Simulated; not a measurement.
Runs of the program on Hf2Pd2Se2Br2O3. The structure is monoclinic, space group Cm (No. 8). Conventional cell: a = 15.354 Å, b = 3.419 Å, c = 13.208 Å, α = 90.00°, β = 107.63°, γ = 90.00°. Around Hf (site symmetry m) lie 3 O at 1.97 to 2.13 Å. Hf (site symmetry m) has 3 O at 1.87 to 2.09 Å as nearest neighbours. Pd (site symmetry m) is surrounded by 2 O at 2.23 Å and 2 Se at 2.41 Å. Pd (site symmetry m) has 4 Se at 2.42 to 2.60 Å as nearest neighbours. Se (site symmetry m) is surrounded by 2 Pd at 2.42 Å and 1 Hf at 2.76 Å. Se (site symmetry m) has 4 Pd at 2.41 to 2.60 Å as nearest neighbours. Br (site symmetry m) has 3 Hf at 2.82 to 3.06 Å and 3 O at 3.21 to 3.22 Å as nearest neighbours. Br (site symmetry m) has 2 Hf at 2.73 Å as nearest neighbours. The cell was built by a generator and needn't be a form met in nature.

| task | level | U | cell | k mesh | cutoff (eV) | hubbard projectors | double counting | points for each segment of the path | mesh quality | gap on the mesh (eV) | pressure (GPa) | relaxed volume (Å³/atom) | largest force (eV/Å) |
| --- | --- | --- | --- | --- | --- | --- | --- | --- | --- | --- | --- | --- | --- |
| projected density of states | PBE+U | Hf d U = 8 eV, Pd d U = 8 eV | as given | 8 × 8 × 2 | 420 | ortho-atomic (the default) | fll (the default) | - | not flagged | 1.29 | 3.0 | - | 0.76 |
| band structure | r2SCAN | - | as given | 8 × 8 × 2 | 500 | - | - | 10 | not flagged | 0.99 | -1.5 | - | 0.52 |
| relaxation of cell and atoms | r2SCAN | - | relaxed | 6 × 6 × 2 | 500 | - | - | - | not flagged | 0.85 | 0.0 | 25.13 | 0.01 |
| relaxation of cell and atoms | revPBE | - | relaxed | 6 × 6 × 2 | 420 | - | - | - | not flagged | 0.71 | 0.0 | 33.23 | - |
| projected density of states | PBE+U | Hf d U = 6 eV, Pd d U = 6 eV | as given | 8 × 8 × 2 | 420 | ortho-atomic (the default) | fll (the default) | - | not flagged | 1.27 | (a) | - | (b) |
| projected density of states | PBE+U | Hf d U = 2 eV, Pd d U = 2 eV | as given | 8 × 8 × 2 | 420 | ortho-atomic (the default) | fll (the default) | - | not flagged | 1.06 | 0.6 | - | 0.18 |
| band structure | revPBE | - | as given | 8 × 8 × 2 | 420 | - | - | 10 | not flagged | 0.85 | 1.2 | - | 0.18 |
| projected density of states | PBE+U | Hf d U = 4 eV, Pd d U = 4 eV | as given | 8 × 8 × 2 | 420 | ortho-atomic (the default) | fll (the default) | - | not flagged | 1.20 | 1.3 | - | 0.37 |
| single point | r2SCAN0 | - | as given | 4 × 4 × 1 | 500 | - | - | - | coarse | 2.61 | - | - | 0.93 |

Alike in all rows: potentials or basis built-in PAW; no spin polarisation; smearing fermi-dirac 0.05 eV.

Q: Fill in the values left out.

A: (a) 2.1; (b) 0.56.

Caveats: some runs use coarse meshes; spin-orbit coupling is left out, which moves the levels of the heavy elements; the PAW data sets come from PBE, with cores solved anew for the run's functional, which leaves a small shift of forces and pressure (some runs); the k mesh misses the band edges, so the gap on the mesh is wider than the one along the path (some runs); the plane-wave basis is chosen anew once the cell has moved, so the energies of steps on either side of that aren't comparable (some runs); the potentials were made for another functional, which shifts forces and pressure (some runs); the volume moved by over 15 % (some runs).

A k mesh can miss the band edges, and the runs leave out spin-orbit coupling on Br, Hf, Pd, Se.

Not every run made on this cell is shown here.

Time and hardware: 9 timed runs behind this (inputs of 11 atoms) needed 62 s to 7.2 min of wall time each (median 2.4 min), on 8 threads of AMD EPYC 7B13 (Zen 3) or Arm Neoverse V1. For example: revPBE band structure, 62 s; r2SCAN band structure, 69 s; r2SCAN0 single point, 3 min; revPBE cell relaxation, 5.6 min; r2SCAN cell relaxation, 7.2 min. Launch command: `dft run input.yaml --threads 8 --pin off --max-ram 20480MiB --backend cpu --events-out ev --progress --plain --runs-dir out`. The times give a sense of scale, and aren't a controlled comparison. The hosts were shared, and the program was a development build.
